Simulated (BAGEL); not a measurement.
# C2H6Si2 (SMILES C=C[Si][SiH3]): UHF/3-21G (density fitting with qzvpp-jkfit)

Aim: the electronic atomisation energy of C2H6Si2 at UHF/3-21G (density fitting with qzvpp-jkfit), from 4 runs. 

Program for the calculation: BAGEL 1.2.2.

11 further runs of the same task are left out: 11 set aside as unsound or not needed.

## (1) Starting point

C2H6Si2: 10 atoms, total charge 0, spin state triplet. As SMILES, `C=C[Si][SiH3]`. Geometry: relaxed at GFN2-xTB.

Bond lengths: C1–C2 1.343 Å, C2–Si3 1.858 Å, Si3–Si4 2.276 Å, C1–H5 1.078 Å, C1–H6 1.078 Å, C2–H7 1.084 Å, Si4–H8 1.472 Å, Si4–H9 1.468 Å, Si4–H10 1.470 Å. Some angles: C1–C2–Si3 123.8°, C2–Si3–Si4 126.7°, C1–C2–H7 117.8°, Si3–C2–H7 118.4°, C2–C1–H5 122.1°, C2–C1–H6 121.9°, Si3–Si4–H8 114.1°, Si3–Si4–H9 105.5°, Si3–Si4–H10 116.6°, H5–C1–H6 116.0°.

## (2) A single-point energy at UHF/3-21G (density fitting with qzvpp-jkfit)

Contents of job.json:

```json
{ "bagel" : [

{
  "title" : "molecule",
  "basis" : "3-21g",
  "df_basis" : "qzvpp-jkfit",
  "angstrom" : "true",
  "geometry" : [
    { "atom" : "C", "xyz" : [   -0.480580,    1.173710,   -1.536960 ] },
    { "atom" : "C", "xyz" : [    0.789720,    0.811770,   -1.296000 ] },
    { "atom" : "Si", "xyz" : [    1.304440,   -0.261300,    0.130290 ] },
    { "atom" : "Si", "xyz" : [   -0.063370,   -1.202460,    1.687760 ] },
    { "atom" : "H", "xyz" : [   -0.749190,    1.804830,   -2.368200 ] },
    { "atom" : "H", "xyz" : [   -1.294260,    0.849010,   -0.908250 ] },
    { "atom" : "H", "xyz" : [    1.556590,    1.175980,   -1.970720 ] },
    { "atom" : "H", "xyz" : [   -0.754460,   -2.416790,    1.224210 ] },
    { "atom" : "H", "xyz" : [    0.813870,   -1.589550,    2.799410 ] },
    { "atom" : "H", "xyz" : [   -1.122760,   -0.345190,    2.238470 ] }
  ]
},
{
  "title" : "uhf",
  "nopen" : 2
},
{
  "title" : "print",
  "file" : "orbitals.molden",
  "orbitals" : "true"
}

]}
```

Run with:

```bash
$ BAGEL_NUM_THREADS=1 BAGEL job.json > job.out
```

The log of the run:

```text
* using 1 threads per process

  ===============================================================
  ===============================================================

  *** Geometry ***

  { "atom" : "C", "xyz" : [     -0.908165,      2.217990,     -2.904433 ] },
  { "atom" : "C", "xyz" : [      1.492355,      1.534023,     -2.449085 ] },
  { "atom" : "Si", "xyz" : [      2.465034,     -0.493785,      0.246212 ] },
  { "atom" : "Si", "xyz" : [     -0.119752,     -2.272320,      3.189404 ] },
  { "atom" : "H", "xyz" : [     -1.415764,      3.410634,     -4.475249 ] },
  { "atom" : "H", "xyz" : [     -2.445797,      1.604396,     -1.716344 ] },
  { "atom" : "H", "xyz" : [      2.941529,      2.222280,     -3.724121 ] },
  { "atom" : "H", "xyz" : [     -1.425723,     -4.567071,      2.313422 ] },
  { "atom" : "H", "xyz" : [      1.537991,     -3.003814,      5.290118 ] },
  { "atom" : "H", "xyz" : [     -2.121709,     -0.652315,      4.230095 ] },

  Number of auxiliary basis functions:      514

  Since a DF basis is specified, we compute 2- and 3-index integrals:
    o Being stored without compression. Storage requirement is 0.013 GB

  Number of basis functions:       56
  Number of electrons      :       46

    * METHOD: MOLECULE                             0.23

  *** Open-shell HF ***

  === Nuclear Repulsion ===
   176.9512131756

      * DIIS with orbital gradients will be used.

  === UHF iteration (3-21g) ===
      0       -653.36673656          0.03122964           0.10
      1       -653.47105787          0.01591018           0.10
      2       -653.49796424          0.00720317           0.09
      3       -653.50503996          0.00169811           0.10
      4       -653.50809848          0.00051062           0.10
      5       -653.50905520          0.00025493           0.10
      6       -653.50938293          0.00020101           0.10
      7       -653.50974742          0.00017555           0.09
      8       -653.51046640          0.00006946           0.09
      9       -653.51055108          0.00002524           0.09
     10       -653.51055440          0.00001747           0.09
     11       -653.51056064          0.00000675           0.10
     12       -653.51056129          0.00000152           0.09
     13       -653.51056130          0.00000080           0.09
     14       -653.51056130          0.00000047           0.09
     15       -653.51056131          0.00000019           0.09
     16       -653.51056131          0.00000007           0.09
     17       -653.51056131          0.00000004           0.09
     18       -653.51056131          0.00000002           0.09
     19       -653.51056131          0.00000001           0.09
    * SCF iteration converged.

    * S^2 (UHF) is 2.2048

    * Permanent dipole moment:
           (    0.035913,    -0.167340,     0.224741) a.u.

    * METHOD: UHF                                  2.01

    * METHOD: PRINT                                0.01

  ===============================================================
```

Run time: 2.4 s. Hardware: 1 thread of Arm Neoverse V1, shared host; peak memory 0.093 GiB.

## (3) The C atom, same level

Contents of input.json:

```json
{ "bagel" : [

{
  "title" : "molecule",
  "basis" : "3-21g",
  "df_basis" : "qzvpp-jkfit",
  "angstrom" : true,
  "geometry" : [
    { "atom" : "C", "xyz" : [    0.000000,    0.000000,    0.000000 ] }
  ]
},
{
  "title" : "uhf",
  "nopen" : 2
},
{
  "title" : "print",
  "file" : "orbitals.molden",
  "orbitals" : true
}

]}
```

Run the same way, it converges to -37.48108 Eh (log not shown).

## (4) The H atom

Contents of hf.json:

```json
{ "bagel": [

{
  "title": "molecule",
  "basis": "3-21g",
  "df_basis": "qzvpp-jkfit",
  "angstrom": true,
  "geometry": [
    { "atom": "H", "xyz": [       0.000000,       0.000000,       0.000000 ] }
  ]
},

{ "title": "uhf", "nopen": 1 },

{ "title": "print", "file": "orbitals.molden", "orbitals": true }

]}
```

Run the same way, it converges to -0.49620 Eh (log not shown).

## (5) The Si atom, same level

Changes to input.json since step 3:

```diff
@@ -8,3 +8,3 @@
   "geometry" : [
-    { "atom" : "C", "xyz" : [    0.000000,    0.000000,    0.000000 ] }
+    { "atom" : "Si", "xyz" : [    0.000000,    0.000000,    0.000000 ] }
   ]
```

Run the same way, it converges to -287.34439 Eh (log not shown).

## (6) Summary of results

At UHF/3-21G (density fitting with qzvpp-jkfit):

| quantity | value |
| --- | --- |
| molecule: total energy | -653.51056 Eh |
| molecule: dipole moment | 0.72 D |
| molecule: ⟨S²⟩ | 2.205 |
| C atom: total energy | -37.48108 Eh |
| C atom: dipole moment | 0.00 D |
| C atom: ⟨S²⟩ | 2.001 |
| H atom: total energy | -0.49620 Eh |
| H atom: dipole moment | 0.00 D |
| H atom: ⟨S²⟩ | 0.750 |
| Si atom: total energy | -287.34439 Eh |
| Si atom: dipole moment | 0.00 D |
| Si atom: ⟨S²⟩ | 2.000 |
| electronic atomisation energy | 24.012 eV |

Taking the molecule apart into free atoms costs 24.01 eV (2317 kJ/mol), before zero-point energy and without spin-orbit coupling. Hartree–Fock lacks the correlation of the bonding pairs, which as a rule makes this value much too low; in minimal bases other errors can mask that. The basis has no polarisation functions, which makes bonds too weak. ⟨S²⟩ (molecule) is 2.20 where a pure triplet has 2.00: the reference is spin-contaminated.
